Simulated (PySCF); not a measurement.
# SnH4 (SMILES [SnH4]): M06-L/def2-SVPD (core potential)

Aim: the vertical singlet–triplet gap of SnH4 at M06-L/def2-SVPD (core potential), from 2 runs. The job is set up through a Python script.

Program for the calculation: PySCF 2.14.0.

6 further runs of the same task are left out: 6 set aside as unsound or not needed.

**1. The structure to begin with**

SnH4 has 5 atoms, charge 0, and is taken as a singlet. SMILES: `[SnH4]`. The coordinates come from a PBE0-D4/def2-TZVP relaxation.

Bond lengths: Sn1–H2 1.704 Å, Sn1–H3 1.704 Å, Sn1–H4 1.704 Å, Sn1–H5 1.704 Å. Angles: H2–Sn1–H3 109.5°, H2–Sn1–H4 109.5°, H2–Sn1–H5 109.5°, H3–Sn1–H4 109.5°, H3–Sn1–H5 109.5°, H4–Sn1–H5 109.5°.

**2. The energy at M06-L/def2-SVPD (core potential)**

geometry.xyz reads:

```xyz
5

Sn     0.000030     0.000010     0.000040
H      0.823920    -0.853480     1.222940
H     -1.563610     0.403420     0.543140
H     -0.116810    -0.974610    -1.392490
H      0.856470     1.424640    -0.373640
```

calc.py reads:

```python
# [SnH4]
from pyscf import gto, dft

system = gto.Mole()
system.atom = 'geometry.xyz'
system.verbose = 3
system.basis = 'def2-svpd'
system.max_memory = 1860
system.ecp = {'Sn': 'def2-svp'}
system.build()

mf = dft.RKS(system, xc='m06-l')
mf.grids.level = 5
mf.conv_tol = 1e-10
mf.kernel()
if not mf.converged:
    mf = mf.newton().run(mf.mo_coeff, mf.mo_occ)

e_tot = mf.e_tot
print('Final energy', e_tot)
```

Run with:

```sh
$ OMP_NUM_THREADS=1 python calc.py
```

The log of the run:

```text
converged SCF energy = -216.812310382558
Final energy -216.81231038255802
```

It took 13 s on 1 thread of Arm Neoverse V2, shared host; peak memory 0.34 GiB.

**3. The triplet, same level**

start.xyz reads:

```xyz
5

Sn     0.000030     0.000010     0.000040
H      0.823920    -0.853480     1.222940
H     -1.563610     0.403420     0.543140
H     -0.116810    -0.974610    -1.392490
H      0.856470     1.424640    -0.373640
```

calc.py reads:

```python
from pyscf import gto, dft

mol = gto.M(
    atom='start.xyz',
    ecp={'Sn': 'def2-svp'},
    basis='def2-svpd',
    verbose=4,
    spin=2,
    max_memory=1860,
)

mf = dft.UKS(mol)
mf.xc = 'm06-l'
mf.conv_tol = 1e-10
mf.grids.level = 5
mf.kernel()
if not mf.converged:
    mf = mf.newton().run(mf.mo_coeff, mf.mo_occ)

e_final = mf.e_tot
print(f'total energy: {e_final:.8f} hartree')
```

Run with:

```sh
$ OMP_NUM_THREADS=1 python calc.py
```

The log of the run:

```text
PySCF version 2.14.0

[... 53 lines left out ...]
[... the frontier-level lines of each cycle are left out ...]
[... 13 lines left out ...]
[... 17 lines left out ...]
[... 17 lines left out ...]
[... 17 lines left out ...]
[... 17 lines left out ...]
[... 17 lines left out ...]
[... 17 lines left out ...]
[... 17 lines left out ...]
[... 5 lines left out ...]

cycle= 25 E= -216.542365716356  delta_E= -7.75e-10  |g|= 1.47e-05  |ddm|= 0.000201


cycle= 26 E= -216.542365716618  delta_E= -2.62e-10  |g|= 6.31e-06  |ddm|= 0.000461


cycle= 27 E= -216.542365716665  delta_E= -4.65e-11  |g|= 3.35e-06  |ddm|= 0.000135


Extra cycle  E= -216.542365716623  delta_E= 4.21e-11  |g|= 6.46e-06  |ddm|= 3.75e-05
converged SCF energy = -216.542365716623  <S^2> = 2.0028131  2S+1 = 3.0018748
total energy: -216.54236572 hartree
```

It took 47 s on 1 thread of Arm Neoverse V2, shared host; peak memory 0.39 GiB.

**4. Summary of results**

Level: M06-L/def2-SVPD (core potential).

```
                                        quantity          value
                           singlet: total energy  -216.81231 Eh
                          singlet: dipole moment         0.00 D
                            singlet: HOMO energy       -8.07 eV
                            singlet: LUMO energy        0.02 eV
                          singlet: HOMO–LUMO gap        8.09 eV
                           triplet: total energy  -216.54237 Eh
                          triplet: dipole moment         1.51 D
     triplet: HOMO energy (highest over α and β)       -1.73 eV
                                   triplet: ⟨S²⟩          2.003
vertical energy of the triplet above the singlet       7.346 eV
```

In words: At this shape the triplet lies 7.35 eV (709 kJ/mol) above the singlet. Mulliken charges (triplet) run from -0.13 on H2 to +0.45 on Sn1; in a basis this large or diffuse they mean little.
